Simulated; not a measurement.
# Tc: a single-point run

Wanted: a converged single-point run for Tc, and a check of what comes out. The structure is shown as the input types it.

Method: Kohn-Sham DFT, with the functional, basis and potentials that each input names (as first typed).

## (1) The structure to begin with

The structure is trigonal, space group P-3m1 (No. 164). Conventional cell: a = 2.740 Å, b = 2.740 Å, c = 4.398 Å, α = 90.00°, β = 90.00°, γ = 120.00°. Tc (site symmetry 3m) is surrounded by 12 Tc at 2.61 to 2.81 Å.

Coordinates:

```
Tc
1.0
     2.74000    0.00000    0.00000
    -1.37000    2.37291    0.00000
     0.00000    0.00000    4.39800
Tc
2
Direct
  0.33333 0.66667 0.25000
  0.66667 0.33333 0.77729
```

## (2) Running it

Contents of input.yaml:

```yaml
crystal:
  lattice:
    - [2.7400001704, 0.0, 0.0]
    - [-1.3700000852, 2.372909754, 0.0]
    - [0.0, 0.0, 4.398]
  atoms:
    - { symbol: Tc, position: [0.3333333333, 0.6666666667, 0.25] }
    - { symbol: Tc, position: [0.6666666667, 0.3333333333, 0.7772851296] }
kpoints:
  mp_grid: { grid: [17, 17, 9] }
scf:
  occupations: { method: fermi_dirac, width: 0.08 }
  max_iter: 75
hamiltonian:
  xc: pbe
  pseudopotentials: { kind: all_electron, lapw: { basis_error: 0.001 } }
  hubbard: { sites: [{ species: Tc, l: f, u_eff: 4.0 }] }
output:
  forces: true
  stress: true
  eigenvalues: true
```

Run with:

```
$ dft run input.yaml --threads 1 --pin off --max-ram 2048MiB --backend cpu --events-out ev --progress --plain --runs-dir out
```

**Question.** How will this run end, and is anything wrong with its input?

The program refused the input before any cycle. It says: «invalid value for `hamiltonian.pseudopotentials.projection_atoms`: `1s2 2s2 2p6 3s2 3p6 3d10 4s2 4p6 4d5 4f0 5s2` of Tc: PBE doesn't bind the shell 4f of the free atom, whose level lies at +1.08 eV. Type another configuration»

The suspect setting: hamiltonian.hubbard.sites is [{species: Tc, l: f, u_eff: 4.0}]. There is no such shell to put a U on.

Remedy: delete hamiltonian.hubbard.sites.

Timing: the run behind this (2 atoms in its input) lasted 0.21 s of wall time on one thread (processor not recorded). The program was a development build.
